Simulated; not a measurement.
# Filling a Woods-Saxon well (radius 1.58 bohr*, depth 42.0 hartree*, edge 0.18 bohr*), 22 to 29 electrons, part 3 of 3

a radial solver, non-relativistic spin-polarised Kohn-Sham, PBEsol, spherically averaged shells. Earlier steps stand in the parts before.

**7. N = 27**

Candidate: add 1f up. Settings:

```ini
kind = woods-saxon
xc = PBESOL
radius = 1.58  # bohr
depth = 42.0  # hartree
edge = 0.18  # bohr
z = 0  # e
electrons = 27
background = 0  # e
configuration = 1s2 1p6 1d10 2s2 1f(up 7, down 0)
```

Main fields of the result record, rounded:

```text
{
  "status": "converged",
  "energy_total [hartree]": -594.088793,
  "energy_kinetic [hartree]": 144.3106,
  "energy_external [hartree]": -1026.465,
  "energy_hartree [hartree]": 316.2828,
  "energy_xc [hartree]": -28.21678,
  "energy_background [hartree]": 0.0,
  "orbitals [level, occupation, hartree, mean radius in bohr]": [
    ["1s up", 1, -14.7064, 0.887952],
    ["1p up", 3, -13.0853, 0.993419],
    ["1d up", 5, -10.7758, 1.0724],
    ["2s up", 1, -8.6209, 0.820993],
    ["1f up", 7, -7.92337, 1.138],
    ["1s down", 1, -14.5565, 0.880001],
    ["1p down", 3, -12.9027, 0.989429],
    ["1d down", 5, -10.5733, 1.07049],
    ["2s down", 1, -8.51739, 0.823875]
  ],
  "r2_mean [bohr^2]": 1.155838,
  "mag [bohr magneton]": 7,
  "err": 1.1e-09
}
```

Candidate: add 1f down. Changed: configuration = 1s2 1p6 1d10 2s2 1f(up 6, down 1).

Result:

```text
{
  "status": "converged",
  "energy_total [hartree]": -593.906831,
  "energy_kinetic [hartree]": 144.2914,
  "energy_external [hartree]": -1026.432,
  "energy_hartree [hartree]": 316.2658,
  "energy_xc [hartree]": -28.03224,
  "energy_background [hartree]": 0.0,
  "orbitals [level, occupation, hartree, mean radius in bohr]": [
    ["1s up", 1, -14.6884, 0.887007],
    ["1p up", 3, -13.0634, 0.992979],
    ["1d up", 5, -10.7517, 1.07222],
    ["2s up", 1, -8.60977, 0.82132],
    ["1f up", 6, -7.89822, 1.13796],
    ["1s down", 1, -14.5819, 0.881405],
    ["1p down", 3, -12.9339, 0.990186],
    ["1d down", 5, -10.6083, 1.07089],
    ["2s down", 1, -8.53669, 0.823346],
    ["1f down", 1, -7.74732, 1.13753]
  ],
  "r2_mean [bohr^2]": 1.155968,
  "mag [bohr magneton]": 5,
  "err": 1.9e-09
}
```

Candidate: add 2p up. Changed: configuration = 1s2 1p6 1d10 2s2 1f(up 6, down 0) 2p(up 1, down 0).

Result:

```text
{
  "status": "converged",
  "energy_total [hartree]": -591.433687,
  "energy_kinetic [hartree]": 145.1152,
  "energy_external [hartree]": -1025.539,
  "energy_hartree [hartree]": 317.0571,
  "energy_xc [hartree]": -28.06724,
  "energy_background [hartree]": 0.0,
  "orbitals [level, occupation, hartree, mean radius in bohr]": [
    ["1s up", 1, -14.6527, 0.893056],
    ["1p up", 3, -13.0521, 0.995969],
    ["1d up", 5, -10.7551, 1.07404],
    ["2s up", 1, -8.53329, 0.822293],
    ["1f up", 6, -7.91153, 1.13916],
    ["2p up", 1, -5.23526, 0.954763],
    ["1s down", 1, -14.4847, 0.889211],
    ["1p down", 3, -12.8688, 0.993818],
    ["1d down", 5, -10.5612, 1.0727],
    ["2s down", 1, -8.38254, 0.822599]
  ],
  "r2_mean [bohr^2]": 1.150632,
  "mag [bohr magneton]": 7,
  "err": 1e-09
}
```

Candidate: move 1f up to 1f down: the same state as a run above.

Candidate: move 2s down to 1f down. Changed: configuration = 1s2 1p6 1d10 2s(up 1, down 0) 1f(up 7, down 1).

Result:

```text
{
  "status": "converged",
  "energy_total [hartree]": -593.245198,
  "energy_kinetic [hartree]": 146.2603,
  "energy_external [hartree]": -1026.124,
  "energy_hartree [hartree]": 314.9178,
  "energy_xc [hartree]": -28.29919,
  "energy_background [hartree]": 0.0,
  "orbitals [level, occupation, hartree, mean radius in bohr]": [
    ["1s up", 1, -14.8252, 0.873479],
    ["1p up", 3, -13.1438, 0.987702],
    ["1d up", 5, -10.8059, 1.0697],
    ["2s up", 1, -8.8722, 0.818843],
    ["1f up", 7, -7.93848, 1.13659],
    ["1s down", 1, -14.6417, 0.874968],
    ["1p down", 3, -12.9674, 0.985786],
    ["1d down", 5, -10.6201, 1.06806],
    ["1f down", 1, -7.74332, 1.13572]
  ],
  "r2_mean [bohr^2]": 1.166872,
  "mag [bohr magneton]": 7,
  "err": 1.3e-09
}
```

| candidate | configuration | above the lowest (hartree*) |
| --- | --- | --- |
| add 1f up | 1s2 1p6 1d10 2s2 1f(up 7, down 0) | lowest |
| add 1f down | 1s2 1p6 1d10 2s2 1f(up 6, down 1) | 0.182 |
| add 2p up | 1s2 1p6 1d10 2s2 1f(up 6, down 0) 2p(up 1, down 0) | 2.66 |
| move 1f up to 1f down | 1s2 1p6 1d10 2s2 1f(up 6, down 1) | 0.182 |
| move 2s down to 1f down | 1s2 1p6 1d10 2s(up 1, down 0) 1f(up 7, down 1) | 0.844 |

Lowest: 1s2 1p6 1d10 2s2 1f(up 7, down 0).

**8. 28 electrons**

Candidate: add 1f down. Settings:

```ini
kind = woods-saxon
xc = PBESOL
radius = 1.58  # bohr
depth = 42.0  # hartree
edge = 0.18  # bohr
z = 0  # e
electrons = 28
background = 0  # e
configuration = 1s2 1p6 1d10 2s2 1f(up 7, down 1)
```

Main fields of the result record, rounded:

```text
{
  "status": "converged",
  "energy_total [hartree]": -601.426428,
  "energy_kinetic [hartree]": 151.4414,
  "energy_external [hartree]": -1061.747,
  "energy_hartree [hartree]": 338.2443,
  "energy_xc [hartree]": -29.36516,
  "energy_background [hartree]": 0.0,
  "orbitals [level, occupation, hartree, mean radius in bohr]": [
    ["1s up", 1, -13.8848, 0.890948],
    ["1p up", 3, -12.2749, 0.996274],
    ["1d up", 5, -9.97887, 1.07517],
    ["2s up", 1, -7.8246, 0.822241],
    ["1f up", 7, -7.14118, 1.14071],
    ["1s down", 1, -13.7596, 0.88443],
    ["1p down", 3, -12.1232, 0.99306],
    ["1d down", 5, -9.81122, 1.07367],
    ["2s down", 1, -7.73968, 0.824576],
    ["1f down", 1, -6.96509, 1.14025]
  ],
  "r2_mean [bohr^2]": 1.168781,
  "mag [bohr magneton]": 6,
  "err": 1e-09
}
```

Candidate: add 2p up. Changed: configuration = 1s2 1p6 1d10 2s2 1f(up 7, down 0) 2p(up 1, down 0).

Result:

```text
{
  "status": "converged",
  "energy_total [hartree]": -598.966294,
  "energy_kinetic [hartree]": 152.2601,
  "energy_external [hartree]": -1060.843,
  "energy_hartree [hartree]": 339.0306,
  "energy_xc [hartree]": -29.41364,
  "energy_background [hartree]": 0.0,
  "orbitals [level, occupation, hartree, mean radius in bohr]": [
    ["1s up", 1, -13.8494, 0.896963],
    ["1p up", 3, -12.2635, 0.999238],
    ["1d up", 5, -9.9818, 1.07697],
    ["2s up", 1, -7.74773, 0.823216],
    ["1f up", 7, -7.1539, 1.14188],
    ["2p up", 1, -4.46582, 0.956535],
    ["1s down", 1, -13.663, 0.892247],
    ["1p down", 3, -12.0584, 0.996693],
    ["1d down", 5, -9.76434, 1.07548],
    ["2s down", 1, -7.58587, 0.823846]
  ],
  "r2_mean [bohr^2]": 1.163624,
  "mag [bohr magneton]": 8,
  "err": 1.1e-09
}
```

Candidate: add 2p down. Changed: configuration = 1s2 1p6 1d10 2s2 1f(up 7, down 0) 2p(up 0, down 1).

Result:

```text
{
  "status": "converged",
  "energy_total [hartree]": -598.852588,
  "energy_kinetic [hartree]": 152.2617,
  "energy_external [hartree]": -1060.824,
  "energy_hartree [hartree]": 339.0116,
  "energy_xc [hartree]": -29.30206,
  "energy_background [hartree]": 0.0,
  "orbitals [level, occupation, hartree, mean radius in bohr]": [
    ["1s up", 1, -13.816, 0.899903],
    ["1p up", 3, -12.242, 1.00051],
    ["1d up", 5, -9.96668, 1.0773],
    ["2s up", 1, -7.68781, 0.821301],
    ["1f up", 7, -7.14071, 1.14178],
    ["1s down", 1, -13.7026, 0.889331],
    ["1p down", 3, -12.086, 0.995502],
    ["1d down", 5, -9.78581, 1.07533],
    ["2s down", 1, -7.65209, 0.826351],
    ["2p down", 1, -4.35726, 0.957029]
  ],
  "r2_mean [bohr^2]": 1.163747,
  "mag [bohr magneton]": 6,
  "err": 1.9e-09
}
```

Candidate: move 1f up to 1f down. Changed: configuration = 1s2 1p6 1d10 2s2 1f(up 6, down 2).

Result:

```text
{
  "status": "converged",
  "energy_total [hartree]": -601.280229,
  "energy_kinetic [hartree]": 151.4258,
  "energy_external [hartree]": -1061.72,
  "energy_hartree [hartree]": 338.2306,
  "energy_xc [hartree]": -29.21694,
  "energy_background [hartree]": 0.0,
  "orbitals [level, occupation, hartree, mean radius in bohr]": [
    ["1s up", 1, -13.8666, 0.890012],
    ["1p up", 3, -12.2529, 0.995839],
    ["1d up", 5, -9.95471, 1.07499],
    ["2s up", 1, -7.81325, 0.822563],
    ["1f up", 6, -7.11597, 1.14067],
    ["1s down", 1, -13.7835, 0.885711],
    ["1p down", 3, -12.1523, 0.993728],
    ["1d down", 5, -9.84367, 1.07401],
    ["2s down", 1, -7.75712, 0.8241],
    ["1f down", 2, -6.99944, 1.14038]
  ],
  "r2_mean [bohr^2]": 1.168879,
  "mag [bohr magneton]": 4,
  "err": 1.9e-09
}
```

| candidate | configuration | above the lowest (hartree*) |
| --- | --- | --- |
| add 1f down | 1s2 1p6 1d10 2s2 1f(up 7, down 1) | lowest |
| add 2p up | 1s2 1p6 1d10 2s2 1f(up 7, down 0) 2p(up 1, down 0) | 2.46 |
| add 2p down | 1s2 1p6 1d10 2s2 1f(up 7, down 0) 2p(up 0, down 1) | 2.57 |
| move 1f up to 1f down | 1s2 1p6 1d10 2s2 1f(up 6, down 2) | 0.146 |

Kept: 1s2 1p6 1d10 2s2 1f(up 7, down 1).

From the same record, its empty bound levels (hartree) and its density (bohr, e/bohr³):

```text
empty: [["2p up", -4.506], ["1g up", -3.8506], ["2d up", -0.9209], ["2p down", -4.4076], ["1g down", -3.6716], ["2d down", -0.80998]]
r: [0.04324, 0.1519, 0.2606, 0.3692, 0.4779, 0.5866, 0.6952, 0.8039, 0.9126, 1.021, 1.13, 1.239, 1.347, 1.456, 1.565, 1.673, 1.782, 1.891, 1.999, 2.108]
n: [2.708, 2.581, 2.357, 2.127, 2.004, 2.082, 2.384, 2.809, 3.143, 3.14, 2.681, 1.89, 1.078, 0.4862, 0.1761, 0.05359, 0.01405, 0.00336, 0.000777, 0.0001739]
```

**9. 29 electrons**

Candidate: add 1f down. Settings:

```ini
kind = woods-saxon
xc = PBESOL
radius = 1.58  # bohr
depth = 42.0  # hartree
edge = 0.18  # bohr
z = 0  # e
electrons = 29
background = 0  # e
configuration = 1s2 1p6 1d10 2s2 1f(up 7, down 2)
```

Main fields of the result record, rounded:

```text
{
  "status": "converged",
  "energy_total [hartree]": -608.018812,
  "energy_kinetic [hartree]": 158.5153,
  "energy_external [hartree]": -1096.901,
  "energy_hartree [hartree]": 360.9136,
  "energy_xc [hartree]": -30.54707,
  "energy_background [hartree]": 0.0,
  "orbitals [level, occupation, hartree, mean radius in bohr]": [
    ["1s up", 1, -13.0661, 0.893931],
    ["1p up", 3, -11.4673, 0.999113],
    ["1d up", 5, -9.18452, 1.07792],
    ["2s up", 1, -7.03081, 0.823482],
    ["1f up", 7, -6.36139, 1.14341],
    ["1s down", 1, -12.9643, 0.888716],
    ["1p down", 3, -11.3445, 0.996581],
    ["1d down", 5, -9.04921, 1.07677],
    ["2s down", 1, -6.96281, 0.825327],
    ["1f down", 2, -6.21964, 1.14308]
  ],
  "r2_mean [bohr^2]": 1.181222,
  "mag [bohr magneton]": 5,
  "err": 1.1e-09
}
```

Candidate: add 2p up. Changed: configuration = 1s2 1p6 1d10 2s2 1f(up 7, down 1) 2p(up 1, down 0).

Result:

```text
{
  "status": "converged",
  "energy_total [hartree]": -605.523245,
  "energy_kinetic [hartree]": 159.3256,
  "energy_external [hartree]": -1095.977,
  "energy_hartree [hartree]": 361.6886,
  "energy_xc [hartree]": -30.56024,
  "energy_background [hartree]": 0.0,
  "orbitals [level, occupation, hartree, mean radius in bohr]": [
    ["1s up", 1, -13.0315, 0.899931],
    ["1p up", 3, -11.4564, 1.00206],
    ["1d up", 5, -9.18775, 1.07971],
    ["2s up", 1, -6.9545, 0.824489],
    ["1f up", 7, -6.37431, 1.14458],
    ["2p up", 1, -3.68662, 0.95834],
    ["1s down", 1, -12.8704, 0.896622],
    ["1p down", 3, -11.2823, 1.00027],
    ["1d down", 5, -9.00504, 1.07862],
    ["2s down", 1, -6.81074, 0.824609],
    ["1f down", 1, -6.1856, 1.14406]
  ],
  "r2_mean [bohr^2]": 1.176272,
  "mag [bohr magneton]": 7,
  "err": 1.2e-09
}
```

Candidate: add 2p down. Changed: configuration = 1s2 1p6 1d10 2s2 1f(up 7, down 1) 2p(up 0, down 1).

Result:

```text
{
  "status": "converged",
  "energy_total [hartree]": -605.429192,
  "energy_kinetic [hartree]": 159.3267,
  "energy_external [hartree]": -1095.961,
  "energy_hartree [hartree]": 361.6731,
  "energy_xc [hartree]": -30.46802,
  "energy_background [hartree]": 0.0,
  "orbitals [level, occupation, hartree, mean radius in bohr]": [
    ["1s up", 1, -12.998, 0.902897],
    ["1p up", 3, -11.4348, 1.00335],
    ["1d up", 5, -9.17255, 1.08005],
    ["2s up", 1, -6.89437, 0.822559],
    ["1f up", 7, -6.36107, 1.14448],
    ["1s down", 1, -12.9088, 0.893657],
    ["1p down", 3, -11.3087, 0.999035],
    ["1d down", 5, -9.02519, 1.07841],
    ["2s down", 1, -6.87572, 0.827033],
    ["1f down", 1, -6.20446, 1.14433],
    ["2p down", 1, -3.59663, 0.958679]
  ],
  "r2_mean [bohr^2]": 1.176367,
  "mag [bohr magneton]": 5,
  "err": 1e-09
}
```

Candidate: move 1f up to 1f down. Changed: configuration = 1s2 1p6 1d10 2s2 1f(up 6, down 3).

Result:

```text
{
  "status": "converged",
  "energy_total [hartree]": -607.90571,
  "energy_kinetic [hartree]": 158.5032,
  "energy_external [hartree]": -1096.88,
  "energy_hartree [hartree]": 360.903,
  "energy_xc [hartree]": -30.43243,
  "energy_background [hartree]": 0.0,
  "orbitals [level, occupation, hartree, mean radius in bohr]": [
    ["1s up", 1, -13.0478, 0.893002],
    ["1p up", 3, -11.4452, 0.998681],
    ["1d up", 5, -9.16031, 1.07774],
    ["2s up", 1, -7.01929, 0.823799],
    ["1f up", 6, -6.33616, 1.14337],
    ["1s down", 1, -12.9869, 0.889896],
    ["1p down", 3, -11.3718, 0.997179],
    ["1d down", 5, -9.07951, 1.07706],
    ["2s down", 1, -6.97874, 0.824896],
    ["1f down", 3, -6.25156, 1.14319]
  ],
  "r2_mean [bohr^2]": 1.181294,
  "mag [bohr magneton]": 3,
  "err": 1.9e-09
}
```

| candidate | configuration | above the lowest (hartree*) |
| --- | --- | --- |
| add 1f down | 1s2 1p6 1d10 2s2 1f(up 7, down 2) | lowest |
| add 2p up | 1s2 1p6 1d10 2s2 1f(up 7, down 1) 2p(up 1, down 0) | 2.50 |
| add 2p down | 1s2 1p6 1d10 2s2 1f(up 7, down 1) 2p(up 0, down 1) | 2.59 |
| move 1f up to 1f down | 1s2 1p6 1d10 2s2 1f(up 6, down 3) | 0.113 |

Kept: 1s2 1p6 1d10 2s2 1f(up 7, down 2).

**10. Trends over these counts**

| N | configuration | unpaired | chemical potential (hartree*) | addition energy (hartree*) | rms radius (bohr*) |
| --- | --- | --- | --- | --- | --- |
| 22 | 1s2 1p6 1d10 2s2 1f(up 2, down 0) | 2 | -12.11 | 0.763 | 1.04 |
| 23 | 1s2 1p6 1d10 2s2 1f(up 3, down 0) | 3 | -11.35 | 0.763 | 1.05 |
| 24 | 1s2 1p6 1d10 2s2 1f(up 4, down 0) | 4 | -10.59 | 0.762 | 1.06 |
| 25 | 1s2 1p6 1d10 2s2 1f(up 5, down 0) | 5 | -9.824 | 0.761 | 1.06 |
| 26 | 1s2 1p6 1d10 2s2 1f(up 6, down 0) | 6 | -9.063 | 0.760 | 1.07 |
| 27 | 1s2 1p6 1d10 2s2 1f(up 7, down 0) | 7 | -8.303 | 0.965 | 1.08 |
| 28 | 1s2 1p6 1d10 2s2 1f(up 7, down 1) | 6 | -7.338 | 0.745 | 1.08 |
| 29 | 1s2 1p6 1d10 2s2 1f(up 7, down 2) | 5 | -6.592 | - | 1.09 |

Chemical potential E(N) - E(N-1); addition energy E(N+1) + E(N-1) - 2E(N).

Density of N = 29:

r (bohr*), 1000 × density and a bar:
```
     0.04    2681.80 #########################
     0.21    2450.90 #######################
     0.37    2105.40 ####################
     0.54    2005.80 ###################
     0.70    2407.90 ######################
     0.86    3073.70 #############################
     1.03    3228.80 ##############################
     1.19    2369.70 ######################
     1.35    1096.20 ##########
     1.52     301.81 ###
     1.68      52.78 
     1.85       6.80 
     2.01       0.76 
     2.17       0.08
```

**11. Results**

The summary covers parts 1 to 3.

| quantity | value |
| --- | --- |
| closed shells at N | none in this range |
| largest addition energy | 0.965 hartree* at N = 27 (of N = 22 to 28) |
| most unpaired electrons | 7 at N = 27 |
| configuration at N = 29 | 1s2 1p6 1d10 2s2 1f(up 7, down 2) |

In words: No closed-shell configuration falls in this range; the second difference peaks at N = 27, where a shell is half full. The largest moment in range is 7, first at N = 27: exchange favours parallel spins in open shells. Only a few candidates are tried at each count, so a lower state may have been missed.
